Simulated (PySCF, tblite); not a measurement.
**C₅H₁₅BGe: geometry, infrared bands and NMR shifts**

What infrared bands and NMR shifts should C₅H₁₅BGe (`B[C@@H](C)[Ge]([CH3])([CH3])[CH3]`) show?

Programs: tblite 0.8.0 and PySCF 2.14.0, with density-fitted response routines of our own. Each step states its level of theory. These are calculated values for one molecule in the gas phase, unless marked as measured. Atoms are numbered from 0 throughout.

## Step 1: Starting geometry

22 atoms, charge 0, multiplicity 1; geometry from: force field or distance geometry start.

Bonds of the start (Å): B0–C1 1.60, C1–C2 1.49, C1–Ge3 1.94, Ge3–C4 1.95, Ge3–C5 1.96, Ge3–C6 1.94, B0–H7 1.19, B0–H8 1.19, C1–H9 1.09, C2–H10 1.12, C2–H11 1.12, C2–H12 1.10, C4–H13 1.10, C4–H14 1.12, C4–H15 1.11, C5–H16 1.12, C5–H17 1.11, C5–H18 1.11, C6–H19 1.11, C6–H20 1.12, C6–H21 1.10.

## Step 2: Geometry optimisation with GFN2-xTB

What the job is given:

```
{"job": {"kind": "relax", "xc": "GFN2-xTB", "basis": "xTB"}, "charge": 0, "multiplicity": 1}
B     -1.552500    -1.727600    -0.207000
C     -1.181800    -0.255500    -0.697300
C     -2.205400     0.671400    -0.129800
Ge     0.601800     0.125600    -0.037200
C      0.622000     1.662300     1.163700
C      1.295900    -1.420400     0.948200
C      1.776100     0.496500    -1.541900
H     -1.525900    -1.971700     0.957600
H     -1.352200    -2.641500    -0.939500
H     -1.172600    -0.200300    -1.788900
H     -2.923600     0.902300    -0.951100
H     -2.817600     0.201800     0.679600
H     -1.813300     1.629500     0.254600
H     -0.043400     1.536800     2.027800
H      0.322100     2.594500     0.617700
H      1.647200     1.752900     1.576700
H      1.559500    -1.157800     2.000800
H      0.515700    -2.211800     0.935100
H      2.229800    -1.787200     0.478800
H      1.951000    -0.403500    -2.166600
H      2.724900     0.883100    -1.090000
H      1.332000     1.340000    -2.092500
```

On the command line:

```
$ OMP_NUM_THREADS=1 python probes_run.py task.json out
```

The driver reads the jobs from task.json and runs them one after another.

Output:

```text
step      E/eV     max force
  0    -583.57775    2.278
  1    -583.83833    1.153
  2    -583.96278    0.665
  3    -584.01315    0.529
  4    -584.08174    0.428
  5    -584.10537    0.380
  6    -584.12474    0.433
  7    -584.14202    0.374
  8    -584.16002    0.432
  9    -584.17732    0.468
 10    -584.18976    0.299
 11    -584.19734    0.189
 12    -584.20280    0.227
 13    -584.20910    0.267
 14    -584.21732    0.349
 15    -584.22616    0.315
 16    -584.23459    0.303
 17    -584.24385    0.367
 18    -584.25480    0.307
 19    -584.26558    0.331
 20    -584.27383    0.294
 21    -584.27985    0.273
 22    -584.28545    0.265
 23    -584.29103    0.171
 24    -584.29537    0.124
 25    -584.29801    0.131
 26    -584.29996    0.127
 27    -584.30137    0.140
 28    -584.30340    0.117
 29    -584.30567    0.096
 30    -584.30810    0.159
 31    -584.31089    0.188
 32    -584.31395    0.153
 33    -584.31636    0.109
 34    -584.31832    0.103
 35    -584.31990    0.119
 36    -584.32173    0.136
 37    -584.32358    0.114
 38    -584.32519    0.114
 39    -584.32655    0.113
 40    -584.32788    0.098
 41    -584.32932    0.112
 42    -584.33081    0.101
 43    -584.33209    0.089
 44    -584.33316    0.086
 45    -584.33418    0.090
 46    -584.33560    0.109
 47    -584.33774    0.131
 48    -584.33940    0.092
 49    -584.34052    0.072
 50    -584.34133    0.060
 51    -584.34197    0.085
 52    -584.34249    0.076
 53    -584.34283    0.037
 54    -584.34304    0.029
 55    -584.34322    0.044
 56    -584.34346    0.045
 57    -584.34366    0.028
 58    -584.34382    0.031
 59    -584.34396    0.030
 60    -584.34412    0.038
 61    -584.34433    0.042
 62    -584.34457    0.039
 63    -584.34482    0.037
 64    -584.34507    0.032
 65    -584.34534    0.037
 66    -584.34562    0.042
 67    -584.34586    0.041
 68    -584.34602    0.028
 69    -584.34611    0.014
 70    -584.34616    0.012
 71    -584.34619    0.014
 72    -584.34623    0.014
 73    -584.34627    0.014
 74    -584.34631    0.015
 75    -584.34635    0.016
 76    -584.34640    0.016
 77    -584.34647    0.019
 78    -584.34656    0.025
 79    -584.34665    0.022
 80    -584.34671    0.015
 81    -584.34675    0.014
 82    -584.34679    0.017
 83    -584.34685    0.028
 84    -584.34694    0.033
 85    -584.34703    0.026
 86    -584.34708    0.012
 87    -584.34712    0.013
 88    -584.34715    0.018
 89    -584.34721    0.020
 90    -584.34729    0.019
 91    -584.34738    0.024
 92    -584.34748    0.029
 93    -584.34761    0.035
 94    -584.34782    0.045
 95    -584.34808    0.045
 96    -584.34833    0.036
 97    -584.34853    0.034
 98    -584.34871    0.033
 99    -584.34898    0.039
100    -584.34927    0.036
101    -584.34950    0.025
102    -584.34965    0.035
103    -584.34981    0.028
104    -584.35003    0.027
105    -584.35039    0.039
106    -584.35079    0.046
107    -584.35131    0.057
108    -584.35182    0.135
109    -584.34589    0.407
110    -584.35342    0.069
111    -584.35435    0.061
112    -584.35303    0.466
113    -584.35851    0.078
114    -584.36000    0.069
115    -584.35016    0.642
116    -584.36202    0.085
117    -584.36338    0.102
118    -584.35830    0.631
119    -584.36735    0.123
120    -584.36953    0.143
121    -584.36743    0.596
122    -584.37586    0.131
123    -584.37794    0.127
124    -584.38078    0.186
125    -584.38172    0.092
126    -584.38280    0.054
127    -584.38427    0.050
128    -584.38623    0.081
129    -584.38738    0.076
130    -584.38877    0.078
131    -584.38965    0.150
132    -584.39070    0.070
133    -584.39147    0.066
134    -584.39238    0.068
135    -584.39339    0.097
136    -584.39534    0.113
137    -584.39791    0.149
138    -584.40082    0.169
139    -584.40118    0.216
140    -584.40408    0.110
141    -584.40501    0.064
142    -584.40592    0.040
143    -584.40631    0.061
144    -584.40653    0.067
145    -584.40684    0.057
146    -584.40717    0.028
147    -584.40742    0.028
148    -584.40761    0.043
149    -584.40779    0.044
150    -584.40799    0.033
151    -584.40823    0.024
152    -584.40844    0.029
153    -584.40870    0.031
154    -584.40897    0.034
155    -584.40927    0.039
156    -584.40966    0.041
157    -584.41023    0.051
158    -584.41097    0.066
159    -584.41171    0.064
160    -584.41228    0.072
161    -584.41283    0.057
162    -584.41348    0.057
163    -584.41449    0.068
164    -584.41500    0.044
165    -584.41545    0.046
166    -584.41570    0.040
167    -584.41590    0.026
168    -584.41610    0.025
169    -584.41628    0.034
170    -584.41645    0.036
171    -584.41666    0.044
172    -584.41697    0.031
173    -584.41731    0.034
174    -584.41759    0.039
175    -584.41791    0.051
176    -584.41818    0.040
177    -584.41841    0.033
178    -584.41857    0.030
179    -584.41873    0.044
180    -584.41891    0.033
181    -584.41923    0.036
182    -584.41955    0.037
183    -584.42000    0.053
184    -584.42050    0.056
185    -584.42105    0.051
186    -584.42161    0.046
187    -584.42222    0.042
188    -584.42296    0.049
189    -584.42361    0.043
190    -584.42406    0.042
191    -584.42453    0.041
192    -584.42488    0.038
193    -584.42520    0.038
194    -584.42540    0.049
195    -584.42563    0.030
196    -584.42580    0.025
197    -584.42596    0.023
198    -584.42616    0.021
199    -584.42632    0.024
200    -584.42647    0.023
201    -584.42663    0.026
202    -584.42683    0.029
203    -584.42712    0.032
204    -584.42756    0.053
205    -584.42824    0.068
206    -584.42931    0.087
207    -584.43056    0.111
208    -584.43133    0.109
209    -584.43158    0.170
210    -584.43052    0.156
211    -584.43238    0.045
212    -584.43309    0.036
213    -584.43330    0.060
214    -584.43355    0.032
215    -584.43393    0.027
216    -584.43409    0.024
217    -584.43418    0.020
218    -584.43424    0.018
219    -584.43433    0.020
220    -584.43439    0.020
221    -584.43446    0.014
222    -584.43451    0.012
223    -584.43453    0.009
```

Step by step: (not every step is listed)

```
step  energy from step 0 (eV)  largest force (eV/Å)
   0                   0.0000                2.2777
   1                  -0.2606                1.1531
   2                  -0.3850                0.6652
   3                  -0.4354                0.5290
   4                  -0.5040                0.4280
   5                  -0.5276                0.3797
   6                  -0.5470                0.4327
   7                  -0.5643                0.3745
   8                  -0.5823                0.4324
  29                  -0.7279                0.0961
  50                  -0.7636                0.0604
  71                  -0.7684                0.0141
  92                  -0.7697                0.0286
 113                  -0.7808                0.0780
 134                  -0.8146                0.0680
 155                  -0.8315                0.0388
 176                  -0.8404                0.0396
 197                  -0.8482                0.0230
 218                  -0.8565                0.0184
 219                  -0.8566                0.0204
 220                  -0.8566                0.0201
 221                  -0.8567                0.0145
 222                  -0.8568                0.0120
 223                  -0.8568                0.0094
```

Distances of close pairs at the start and the end, largest changes first:

```csv
bond,before (Å),after (Å),change (Å)
C1–Ge3,1.940,2.050,+0.110
B0–C1,1.595,1.541,-0.054
Ge3–C4,1.950,1.999,+0.049
Ge3–C6,1.944,1.992,+0.048
C4–H14,1.121,1.086,-0.035
C6–H20,1.120,1.087,-0.033
C1–C2,1.493,1.525,+0.032
C5–H16,1.116,1.086,-0.030
```

The end geometry stands in the next job.

## Step 3: Harmonic vibrations with GFN2-xTB

What the job is given:

```
{"job": {"kind": "ir", "xc": "GFN2-xTB", "basis": "xTB"}, "charge": 0, "multiplicity": 1}
B     -1.374702    -1.496258    -1.153690
C     -1.343507    -0.053301    -0.613053
C     -2.282324     0.291685     0.538346
Ge     0.601563     0.158904    -0.002171
C      0.805696     1.982766     0.791101
C      1.088662    -1.188236     1.379914
C      1.847526     0.007013    -1.549116
H     -1.744624    -2.377131    -0.475979
H     -0.979170    -1.725047    -2.232614
H     -1.438685     0.704547    -1.395952
H     -3.317807     0.246059     0.202589
H     -2.164246    -0.415474     1.356720
H     -2.097461     1.296215     0.920104
H      0.262560     2.071599     1.726596
H      0.449269     2.750242     0.110603
H      1.856153     2.171697     0.992866
H      0.421679    -1.127486     2.234777
H      1.029270    -2.192886     0.972416
H      2.102796    -1.019247     1.731556
H      1.816079    -0.992818    -1.970210
H      2.866846     0.213579    -1.234361
H      1.584016     0.712966    -2.331290
```

Output:

```text
mode    cm-1     km/mol
  1      29.9      0.36
  2      98.6      0.05
  3     110.3      0.25
  4     115.1      0.03
  5     124.0      0.69
  6     133.4      0.36
  7     156.6      1.07
  8     158.4      1.37
  9     169.1      3.53
 10     176.2      0.59
 11     210.1      1.36
 12     248.6      4.23
 13     307.9      2.32
 14     372.4      1.97
 15     473.6     14.37
 16     536.4     42.55
 17     568.7     55.46
 18     576.6     60.29
 19     704.5      0.19
 20     733.0     17.19
 21     739.0     33.12
 22     797.5     85.33
 23     798.9    142.83
 24     799.9     66.09
 25     803.7     72.46
 26     832.2    168.39
 27     912.3     48.34
 28     993.8     33.54
 29    1064.4     25.41
 30    1084.1      4.64
 31    1124.0      6.94
 32    1207.0    103.67
 33    1309.8      8.49
 34    1312.8     17.83
 35    1315.5      5.96
 36    1319.8      2.07
 37    1410.1      0.15
 38    1459.2      0.05
 39    1461.7      0.08
 40    1462.1      0.43
 41    1465.9      0.88
 42    1468.0      0.96
 43    1470.6      1.16
 44    1499.6      3.01
 45    1511.3      2.51
 46    2614.0    139.69
 47    2641.1    160.06
 48    2916.3     55.74
 49    2986.3     39.90
 50    3005.0     55.69
 51    3016.1      0.30
 52    3017.7     12.30
 53    3021.1     12.01
 54    3022.7     25.45
 55    3023.3     11.29
 56    3025.7     56.20
 57    3026.6     26.77
 58    3028.8     26.14
 59    3032.8     51.15
 60    3034.7     42.08
```

Which atoms move in the most intense modes:

```
cm⁻¹  km/mol                                  atoms
 798    85.3           H13 22 %, H19 18 %, H20 12 %
 799   142.8            H21 12 %, H18 11 %, H8 11 %
 800    66.1  H16 21 %, H17 17 %, H21 13 %, C5 10 %
 804    72.5              H8 20 %, H7 12 %, B0 10 %
 832   168.4              H7 34 %, H8 33 %, B0 26 %
1207   103.7     H8 32 %, H7 29 %, B0 21 %, H9 13 %
2614   139.7                       H8 55 %, H7 41 %
2641   160.1              H7 51 %, H8 38 %, B0 11 %
```

## Step 4: Nuclear shieldings: PBE0/pcSseg-1

Same as in step 3 but for these lines:

```diff
@@ -1,2 +1,2 @@
-{"job": {"kind": "ir", "xc": "GFN2-xTB", "basis": "xTB"}, "charge": 0, "multiplicity": 1}
+{"job": {"kind": "nmr", "xc": "PBE0", "basis": "pcSseg-1"}, "charge": 0, "multiplicity": 1}
 B     -1.374702    -1.496258    -1.153690
```

Method: GIAO PBE0/pcSseg-1 NMR shielding, non-relativistic, gas phase.

Output:

```text
coarse grid: 75576 points
cycle   1  E = -2300.4923933224  dE = -5.364e-01  |g| = 1.018e+00  |ddm| = 4.014e+00
cycle   2  E = -2300.4489358742  dE =  4.346e-02  |g| = 1.098e+00  |ddm| = 1.239e+00
cycle   3  E = -2300.6171029798  dE = -1.682e-01  |g| = 8.102e-02  |ddm| = 7.552e-01
cycle   4  E = -2300.6178992943  dE = -7.963e-04  |g| = 2.942e-02  |ddm| = 8.612e-02
cycle   5  E = -2300.6181123128  dE = -2.130e-04  |g| = 4.566e-03  |ddm| = 2.977e-02
cycle   6  E = -2300.6181171546  dE = -4.842e-06  |g| = 1.760e-03  |ddm| = 5.993e-03
final grid: 160872 points
cycle   7  E = -2300.6181391510  dE =  3.622e-07  |g| = 2.284e-03  |ddm| = 5.433e-03
cycle   8  E = -2300.6181379876  dE =  1.163e-06  |g| = 3.144e-03  |ddm| = 5.454e-03
cycle   9  E = -2300.6181405844  dE = -2.597e-06  |g| = 1.813e-04  |ddm| = 3.032e-03
cycle  10  E = -2300.6181405939  dE = -9.550e-09  |g| = 2.210e-05  |ddm| = 2.075e-04
cycle  11  E = -2300.6181405940  dE = -6.912e-11  |g| = 4.624e-06  |ddm| = 1.779e-05
converged SCF energy = -2300.6181405940

GIAO shielding tensors (ppm)
atom      isotropic    diamagn.    paramagn.     s11        s22        s33       span
  0 B       18.781     194.305    -175.524    -63.842     -9.184    129.368    193.210
  1 C      137.976     253.883    -115.907     86.890    141.870    185.168     98.278
  2 C      170.223     247.362     -77.139    155.766    169.132    185.770     30.005
  3 Ge    1324.864    2759.005   -1434.140   1295.926   1308.848   1369.818     73.892
  4 C      185.724     252.234     -66.510    176.995    184.390    195.785     18.790
  5 C      187.399     252.510     -65.111    179.617    186.628    195.950     16.333
  6 C      184.090     251.947     -67.857    178.032    181.188    193.049     15.016
  7 H       24.266      31.642      -7.376     15.656     26.863     30.279     14.623
  8 H       24.229      31.702      -7.474     16.097     25.779     30.810     14.712
  9 H       29.067      34.229      -5.161     24.126     28.922     34.153     10.026
 10 H       29.967      29.065       0.902     24.961     26.850     38.090     13.129
 11 H       30.130      31.825      -1.695     25.445     29.684     35.262      9.817
 12 H       30.374      31.774      -1.400     24.713     30.740     35.669     10.955
 13 H       31.120      31.991      -0.871     25.977     28.876     38.508     12.532
 14 H       31.444      31.758      -0.314     26.674     28.188     39.470     12.797
 15 H       31.551      30.926       0.625     26.666     28.604     39.384     12.718
 16 H       31.206      32.200      -0.993     25.973     29.153     38.493     12.520
 17 H       31.807      31.933      -0.126     26.594     28.816     40.009     13.415
 18 H       31.661      31.048       0.614     26.478     28.704     39.803     13.325
 19 H       31.427      31.732      -0.306     26.211     28.670     39.399     13.188
 20 H       31.574      30.821       0.753     26.411     28.599     39.712     13.300
 21 H       31.270      31.630      -0.360     26.365     28.583     38.861     12.496
```

Wall time 80 s (1 thread of Arm Neoverse N1, shared host); peak memory 0.97 GiB.

Shifts follow as δ = σ(reference) − σ, with reference shieldings (ppm) from runs at the same level and on the same kind of geometry: 1H TMS 31.72, 13C TMS 186.9, 11B BF3·OEt2 100.1, 73Ge GeMe4 1331. The references are single molecules in the gas phase. Atoms listed in one row are averaged.

```
                             atoms                               environment  σ (ppm)  δ (ppm)
                                C1                 sp3 CH bonded to B and Ge    138.0     48.9
                                C2                             methyl carbon    170.2     16.7
                        C4, C5, C6                methyl carbon bonded to Ge    185.7      1.2
                            H7, H8           hydrogen on a boron bonded to C    24.25     7.47
                                H9  hydrogen on an sp3 CH bonded to B and Ge    29.07     2.65
                     H10, H11, H12               hydrogen on a methyl carbon    30.16     1.56
H13, H14, H15, H16, H17 and 4 more  hydrogen on a methyl carbon bonded to Ge    31.45     0.27
                                B0                    boron bonded to C, 2 H     18.8     81.3
                               Ge3                   germanium bonded to 4 C     1325        6
```

The run also stored atomic charges by several schemes (e):

```
     atoms  Mulliken    IAO  Hirshfeld  ESP fit
        B0      0.19   0.00       0.11     0.21
        C1     -0.67  -0.44      -0.16     0.06
        C2     -0.20  -0.40      -0.12    -0.35
       Ge3      0.52   0.94       0.44     0.86
C4, C5, C6     -0.51  -0.68      -0.21    -0.70
```

Mayer bond orders: B0–C1 1.03, C1–C2 1.02, C1–Ge3 0.87, Ge3–C4 1.02, Ge3–C5 1.02, Ge3–C6 1.04.

## Step 5: Summary of results

| quantity | value |
| --- | --- |
| strongest single infrared mode (GFN2-xTB) | 832 cm⁻¹, 168 km/mol |
| zero-point energy (GFN2-xTB) | 114.4 kcal/mol |
| 13C shifts against TMS (PBE0/pcSseg-1, means over atoms taken as alike) | 48.9, 16.7, 1.2 ppm |
| 1H shifts against TMS (PBE0/pcSseg-1, means over atoms taken as alike) | 7.47, 2.65, 1.56, 0.27 ppm |
| 11B shifts against BF3·OEt2 (PBE0/pcSseg-1) | 81.3 ppm |
| 73Ge shifts against GeMe4 (PBE0/pcSseg-1) | 6 ppm |

What this shows: Over 223 steps the energy fell by 0.857 eV; of the close pairs, C1–Ge3 changed most, 1.940 to 2.050 Å. All 60 modes are real, so the xTB geometry is a minimum. The strongest single mode, at 832 cm⁻¹, is spread over several atoms, H7, H8, B0 among them. GFN2-xTB is a fitted tight-binding method: band positions and strengths are rough. Its intensities can rank the bands wrongly. At PBE0/pcSseg-1: The widest tensor belongs to B0: span 193 ppm, with a paramagnetic part of -176 ppm. Spin-orbit coupling is left out, which matters for shieldings and couplings at and beside the heavy atoms.
